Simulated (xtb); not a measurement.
**A workflow on C2H4BFSi (SMILES C#CB[SiH2]F)**

Wanted: a structure relaxation (GFN2-xTB), then vibrational wavenumbers, then the harmonic vibrations of C2H4BFSi. 

The results are computed with xtb 6.7.1 later snapshot.

**1. The molecule**

C2H4BFSi: 9 atoms, total charge 0, spin state singlet. As SMILES, `C#CB[SiH2]F`. The coordinates come from a GFN2-xTB relaxation. This is one conformer, not always the lowest. The run starts from this shape.

Bond lengths: C1–C2 1.209 Å, C2–B3 1.492 Å, B3–Si4 1.958 Å, Si4–F5 1.627 Å, C1–H6 1.052 Å, B3–H7 1.174 Å, Si4–H8 1.467 Å, Si4–H9 1.467 Å. Some angles: C1–C2–B3 179.8°, C2–B3–Si4 120.2°, B3–Si4–F5 109.6°, C2–C1–H6 179.7°, C2–B3–H7 117.4°, Si4–B3–H7 122.4°, B3–Si4–H8 116.9°, B3–Si4–H9 116.8°, F5–Si4–H8 101.8°, F5–Si4–H9 101.7°.

**2. A geometry optimisation at GFN2-xTB (run 1)**

xtb.inp reads:

```
$chrg 0
$spin 0
$end
```

mol.xyz reads:

```xyz
9
C2H4BFSi
C      2.066180     1.315480     0.824490
C      1.243990     0.800000     0.104140
B      0.228850     0.158500    -0.781260
Si    -1.276150    -0.823550    -0.003130
F     -2.225730    -1.400520    -1.191250
H      2.779400     1.768140     1.452020
H      0.372870     0.273360    -1.940850
H     -0.956370    -2.044930     0.743640
H     -2.233050    -0.046480     0.792210
```

The run is started by

```console
xtb mol.xyz --gfn 2 --input xtb.inp --opt vtight -P 1 > out.txt 2> xtb.err
```

Output:

```text
* xtb version 6.7.1
   ID    Z sym.   atoms
    1    6 C      1, 2
    2    5 B      3
    3   14 Si     4
    4    9 F      5
    5    1 H      6-9

           -------------------------------------------------
          |                Calculation Setup                |
           -------------------------------------------------

          program call               : xtb mol.xyz --gfn 2 --input xtb.inp --opt vtight -P 1
          coordinate file            : mol.xyz
          omp threads                :                     1

           -------------------------------------------------
          |                 G F N 2 - x T B                 |
           -------------------------------------------------

      * Hamiltonian:
        H0-scaling (s, p, d)           1.850000    2.230000    2.230000
        zeta-weighting                 0.500000
      * Dispersion:
        s8                             2.700000
        a1                             0.520000
        a2                             5.000000
        s9                             5.000000
      * Repulsion:
        kExp                           1.500000    1.000000
        rExp                           1.000000
      * Coulomb:
        alpha                          2.000000
        third order                    shell-resolved
        anisotropic                    true
        a3                             3.000000
        a5                             4.000000
        cn-shift                       1.200000
        cn-exp                         4.000000
        max-rad                        5.000000

          ...................................................
          :                      SETUP                      :
          :.................................................:
          :  # basis functions                  30          :
          :  # atomic orbitals                  29          :
          :  # shells                           15          :
          :  # electrons                        26          :
          :  max. iterations                   250          :
          :  Hamiltonian                  GFN2-xTB          :
          :  restarted?                      false          :
          :  GBSA solvation                  false          :
          :  PC potential                    false          :
          :  electronic temp.          300.0000000     K    :
          :  accuracy                    1.0000000          :
          :  -> integral cutoff          0.2500000E+02      :
          :  -> integral neglect         0.1000000E-07      :
          :  -> SCF convergence          0.1000000E-05 Eh   :
          :  -> wf. convergence          0.1000000E-03 e    :
          :  Broyden damping             0.4000000          :
          :  net charge                          0          :
          :  unpaired electrons                  0          :
          ...................................................

 iter      E             dE          RMSdq      gap      omega  full diag
   1    -14.0861881 -0.140862E+02  0.103E+01    2.57       0.0  T
   2    -14.1561532 -0.699651E-01  0.668E+00    1.83       1.0  T
   3    -14.0644972  0.916561E-01  0.366E+00    2.33       1.0  T
[... 10 lines of this table left out ...]
  14    -14.1860795 -0.172090E-08  0.120E-04    2.25     278.1  T

   *** convergence criteria satisfied after 14 iterations ***

         #    Occupation            Energy/Eh            Energy/eV
      -------------------------------------------------------------
         1        2.0000           -0.8287837             -22.5524
       ...           ...                  ...                  ...
         7        2.0000           -0.4932777             -13.4228
         8        2.0000           -0.4847648             -13.1911
         9        2.0000           -0.4559849             -12.4080
[... 8 lines of this table left out ...]
        18                         -0.1276324              -3.4731
       ...                                ...                  ...
        29                          1.3629367              37.0874
      -------------------------------------------------------------
                  HL-Gap            0.0827076 Eh            2.2506 eV
             Fermi-level           -0.3405136 Eh           -9.2658 eV

 SCC (total)                   0 d,  0 h,  0 min,  0.004 sec
 SCC setup                      ...        0 min,  0.000 sec (  1.398%)
 Dispersion                     ...        0 min,  0.000 sec (  0.850%)
 classical contributions        ...        0 min,  0.000 sec (  0.136%)
 integral evaluation            ...        0 min,  0.000 sec ( 12.471%)
 iterations                     ...        0 min,  0.002 sec ( 61.894%)
 molecular gradient             ...        0 min,  0.001 sec ( 21.699%)
 printout                       ...        0 min,  0.000 sec (  1.318%)

[... 3 lines left out ...]
         :: total energy             -13.988394587669 Eh    ::
[... 32 lines left out ...]
          :   energy convergence         0.1000000E-06 Eh   :
          :   grad. convergence          0.2000000E-03 Eh/α :
[... 26 lines left out ...]
 * total energy  :   -13.9883946 Eh     change       -0.1440981E-10 Eh
[... 18 lines left out ...]
 * total energy  :   -13.9883911 Eh     change        0.3452631E-05 Eh
[... 17 lines left out ...]
 * total energy  :   -13.9883955 Eh     change       -0.4371755E-05 Eh
[... 17 lines left out ...]
 * total energy  :   -13.9883951 Eh     change        0.3883702E-06 Eh
[... 16 lines left out ...]
 * total energy  :   -13.9883958 Eh     change       -0.7063601E-06 Eh
[... 15 lines left out ...]
 * total energy  :   -13.9883959 Eh     change       -0.8014218E-07 Eh
[... 15 lines left out ...]
 * total energy  :   -13.9883960 Eh     change       -0.7613285E-07 Eh
[... 4 lines left out ...]
   *** GEOMETRY OPTIMIZATION CONVERGED AFTER 7 ITERATIONS ***
[... 2 lines left out ...]
 total energy gain   :        -0.0000014 Eh       -0.0009 kcal/mol
[... 15 lines left out ...]
 final structure:
[... 34 lines left out ...]
          |                Final Singlepoint                |
[... 18 lines left out ...]
          :  -> SCF convergence          0.1000000E-05 Eh   :
          :  -> wf. convergence          0.1000000E-03 e    :
[... 10 lines left out ...]
   *** convergence criteria satisfied after 3 iterations ***
[... 16 lines left out ...]
 SCC (total)                   0 d,  0 h,  0 min,  0.002 sec
 SCC setup                      ...        0 min,  0.000 sec (  1.580%)
 Dispersion                     ...        0 min,  0.000 sec (  0.778%)
 classical contributions        ...        0 min,  0.000 sec (  0.248%)
 integral evaluation            ...        0 min,  0.000 sec ( 22.001%)
 iterations                     ...        0 min,  0.001 sec ( 31.164%)
 molecular gradient             ...        0 min,  0.001 sec ( 40.876%)
 printout                       ...        0 min,  0.000 sec (  2.925%)

         :::::::::::::::::::::::::::::::::::::::::::::::::::::
         ::                     SUMMARY                     ::
         :::::::::::::::::::::::::::::::::::::::::::::::::::::
         :: total energy             -13.988395981165 Eh    ::
         :: gradient norm              0.000127245254 Eh/a0 ::
         :: HOMO-LUMO gap              2.250448963757 eV    ::
         ::.................................................::
         :: SCC energy               -14.186151100020 Eh    ::
         :: -> isotropic ES            0.040255362740 Eh    ::
         :: -> anisotropic ES         -0.000261582246 Eh    ::
         :: -> anisotropic XC          0.008599248586 Eh    ::
         :: -> dispersion             -0.004607385152 Eh    ::
         :: repulsion energy           0.197755118855 Eh    ::
         :: add. restraining           0.000000000000 Eh    ::
         :: total charge              -0.000000000000 e     ::
         :::::::::::::::::::::::::::::::::::::::::::::::::::::

           -------------------------------------------------
          |                Property Printout                |
           -------------------------------------------------

    * Orbital Energies and Occupations

         #    Occupation            Energy/Eh            Energy/eV
      -------------------------------------------------------------
         1        2.0000           -0.8289340             -22.5564
         2        2.0000           -0.6605220             -17.9737
         3        2.0000           -0.6167344             -16.7822
[... 20 lines of this table left out ...]
        24                          0.4174794              11.3602
       ...                                ...                  ...
        29                          1.3622426              37.0685
      -------------------------------------------------------------
                  HL-Gap            0.0827025 Eh            2.2504 eV
             Fermi-level           -0.3404802 Eh           -9.2649 eV

     #   Z          covCN         q      C6AA      α(0)
     1   6          1.909    -0.075    33.153     9.299
     2   6          1.889    -0.097    33.808     9.391
     3   5          2.782     0.172    18.705     7.231
[... 5 lines of this table left out ...]
     9   1          0.917    -0.100     5.568     3.690

 Mol. C6AA /au·bohr⁶  :       1400.660078
 Mol. C8AA /au·bohr⁸  :      46720.170230
 Mol. α(0) /au        :         62.554396

Wiberg/Mayer (AO) data.
largest (>0.10) Wiberg bond orders for each atom

 ---------------------------------------------------------------------------
     #   Z sym  total        # sym  WBO       # sym  WBO       # sym  WBO
 ---------------------------------------------------------------------------
     1   6      3.949 --     2      2.792     6      0.969     3      0.127
     2   6      3.949 --     1      2.792     3      1.147
     3   5      3.241 --     2      1.147     7      0.965     4      0.867
                             1      0.127
     4  14      3.723 --     5      1.060     9      0.886     8      0.886
                             3      0.867
     5   9      1.144 --     4      1.060
     6   1      0.994 --     1      0.969
     7   1      0.995 --     3      0.965
     8   1      0.990 --     4      0.886
     9   1      0.990 --     4      0.886
 ---------------------------------------------------------------------------

Topologies differ in total number of bonds
Writing topology from bond orders to xtbtopo.mol

molecular dipole:
                 x           y           z       tot (Debye)
 q only:        0.592       0.369       0.465
   full:        0.874       0.550       0.476       2.889
molecular quadrupole (traceless):
                xx          xy          yy          xz          yz          zz
 q only:       -1.975      -2.993       0.883      -1.989      -1.238       1.092
  q+dip:       -1.821      -2.014       0.098      -0.183      -0.096       1.723
   full:       -2.099      -3.727       1.408      -1.187      -0.691       0.692

           -------------------------------------------------
          |                Geometry Summary                 |
           -------------------------------------------------

      molecular mass/u    :       85.9481647
   center of mass at/Å    :       -0.4180079      -0.2633104      -0.2205373
  moments of inertia/u·Å² :        0.2670819E+02   0.3166281E+03   0.3376676E+03
rotational constants/cm⁻¹ :        0.6311783E+00   0.5324112E-01   0.4992374E-01

 * 7 selected distances

     #   Z          #   Z                                           value/Å
     1   6          2   6                                         1.2087368
     2   6          3   5                                         1.4918355
     3   5          4  14                                         1.9583871 (max)
     4  14          5   9                                         1.6260547
     3   5          7   1                                         1.1737194 (min)
     4  14          8   1                                         1.4667132
     4  14          9   1                                         1.4666654

 * 6 distinct bonds (by element types)

   Z      Z             #   av. dist./Å        max./Å        min./Å
   1 H    5 B           1     1.1737194     1.1737194     1.1737194
   5 B    6 C           1     1.4918355     1.4918355     1.4918355
   6 C    6 C           1     1.2087368     1.2087368     1.2087368
   1 H   14 Si          2     1.4666893     1.4667132     1.4666654
   5 B   14 Si          1     1.9583871     1.9583871     1.9583871
   9 F   14 Si          1     1.6260547     1.6260547     1.6260547

optimized geometry written to: xtbopt.xyz

           -------------------------------------------------
          | TOTAL ENERGY              -13.988395981165 Eh   |
          | GRADIENT NORM               0.000127245254 Eh/α |
          | HOMO-LUMO GAP               2.250448963757 eV   |
           -------------------------------------------------

------------------------------------------------------------------------
------------------------------------------------------------------------
 total:
 * wall-time:     0 d,  0 h,  0 min,  0.029 sec
 *  cpu-time:     0 d,  0 h,  0 min,  0.029 sec
 * ratio c/w:     1.000 speedup
 SCF:
 * wall-time:     0 d,  0 h,  0 min,  0.004 sec
 *  cpu-time:     0 d,  0 h,  0 min,  0.004 sec
 * ratio c/w:     1.000 speedup
 ANC optimizer:
 * wall-time:     0 d,  0 h,  0 min,  0.020 sec
 *  cpu-time:     0 d,  0 h,  0 min,  0.020 sec
 * ratio c/w:     1.000 speedup
```

Standard error:

```text
normal termination of xtb
```

It took 0.042 s on 1 thread of Arm Neoverse V2, shared host.

Step by step:

| step | energy from the first frame kept (eV) |
| --- | --- |
| 0 | 0.0000 |
| 1 | 0.0001 |
| 2 | 0.0000 |
| 3 | 0.0000 |
| 4 | 0.0000 |
| 5 | 0.0000 |
| 6 | 0.0000 |

After the run. Bond lengths: C1–C2 1.209 Å, C2–B3 1.492 Å, B3–Si4 1.958 Å, Si4–F5 1.626 Å, C1–H6 1.052 Å, B3–H7 1.174 Å, Si4–H8 1.467 Å, Si4–H9 1.467 Å. Some angles: C1–C2–B3 179.8°, C2–B3–Si4 120.3°, B3–Si4–F5 109.6°, C2–C1–H6 179.9°, C2–B3–H7 117.4°, Si4–B3–H7 122.3°, B3–Si4–H8 116.9°, B3–Si4–H9 116.9°, F5–Si4–H8 101.8°, F5–Si4–H9 101.7°.

(Part 1 of 2 ends here.)
